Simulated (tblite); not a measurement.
## ZnCdO2: one setting at a time in tblite

Simulated with tblite 0.8.0. This is a test of settings. The cell was built from a prototype and was relaxed with r2SCAN in plane waves (unnamed code). It may be hypothetical. All runs are without spin polarisation.

Space group R3m (No. 160), trigonal; a = 3.363 Å, c = 17.013 Å in the conventional setting, 13.89 Å³ an atom. Around Zn lie 4 O at 1.93–2.03 Å; around Cd lie 4 O at 2.16–2.19 Å; around O lie 3 Zn at 2.03 Å and 1 Cd at 2.19 Å; around O lie 1 Zn at 1.93 Å and 3 Cd at 2.16 Å.

The base run uses GFN2-xTB on a cluster of 108 atoms.

```python
import json
from ase import Atoms
from ase.build import make_supercell
from ase.units import Bohr, GPa, Hartree
from tblite.interface import Calculator

atoms = Atoms(['Zn', 'Cd', 'O', 'O'],
              cell=[[1.68155717, 0.97084748, 5.67090359], [-1.68155717, 0.97084748, 5.67090359], [0.0, -1.94169497, 5.67090359]],
              scaled_positions=[[0.999464141, -0.000535859, -0.000535859], [0.49677564, 0.49677564, 0.49677564], [0.367956141, 0.367956141, 0.367956141], [0.885804078, 0.885804078, 0.885804078]],
              pbc=True)
cluster = make_supercell(atoms, [[0, 3, -3], [3, -3, 0], [-1, -1, -1]])
calc = Calculator('GFN2-xTB', cluster.numbers, cluster.positions / Bohr, lattice=cluster.cell[:] / Bohr, periodic=cluster.pbc)
calc.set('temperature', 0.02 / Hartree)
calc.set('max-iter', 150)
res = calc.singlepoint()
levels = res.get('orbital-energies') * Hartree
nv = round(res.get('orbital-occupations').sum() / 2)
cells = len(cluster) // len(atoms)
out = {'energy_per_cell': res.get('energy') * Hartree / cells, 'homo': levels[nv - 1], 'lumo': levels[nv],
       'stress': (-res.get('virial') * Hartree / cluster.get_volume() / GPa).tolist(), 'charges': res.get('charges')[:len(atoms)].tolist(), 'electrons': 2 * nv / cells}
json.dump(out, open('results.json', 'w'))
for key, value in out.items():
    print(key, value)
```

Command: `python run.py`. It took 14 s on 1 thread of Arm Neoverse V2 (shared host), peak memory 0.12 GiB.

It converged with no gap at the points read and a pressure of -5.16 GPa (positive in compression). xTB was fitted to molecules, so gaps, charges and pressures of solids can be far off.

Each further run moved one setting: method (Hamiltonian); temperature (electronic temperature in eV); max-iter (limit on cycles); cluster (size of the cluster in conventional cells). Changes are from the base run, which isn't itself converged in every setting; energies of another Hamiltonian, functional, basis or charge aren't compared, and those at a high electronic temperature are mostly its entropy term.

| setting | how it ended | gap change (eV) | energy change (meV/atom) | pressure change (GPa) | time (s) |
| --- | --- | --- | --- | --- | --- |
| method = IPEA1-xTB | converged | 1.73 | – | -4.49 | 4.5 |
| temperature = 0.3 | converged | 0.00 | -27.3 | 0.16 | 9.7 |
| temperature = 0.1 | converged | 0.00 | -6.2 | 0.00 | 9.8 |
| max-iter = 2 (poor on purpose) | not converged | – | – | – | 8.7 |
| cluster = 1x1x1 (poor on purpose) | not converged | – | – | – | 1.8 |

With max-iter = 2 the cycle ended unconverged. With cluster = 1x1x1 the cycle ended unconverged.

The end of the log, shortened, for max-iter = 2:

```
------------------------------------------------------------
  cycle        total energy    energy error   density error
------------------------------------------------------------
      1     -224.1016484158  -2.2434377E+02   5.8241375E-01
      2     -251.7733719434  -2.7671724E+01   5.1134092E-01
------------------------------------------------------------
 total:                                   8.174 sec
tblite.exceptions.TBLiteRuntimeError: SCF not converged in 2 cycles
```

Spin-orbit coupling is left out.
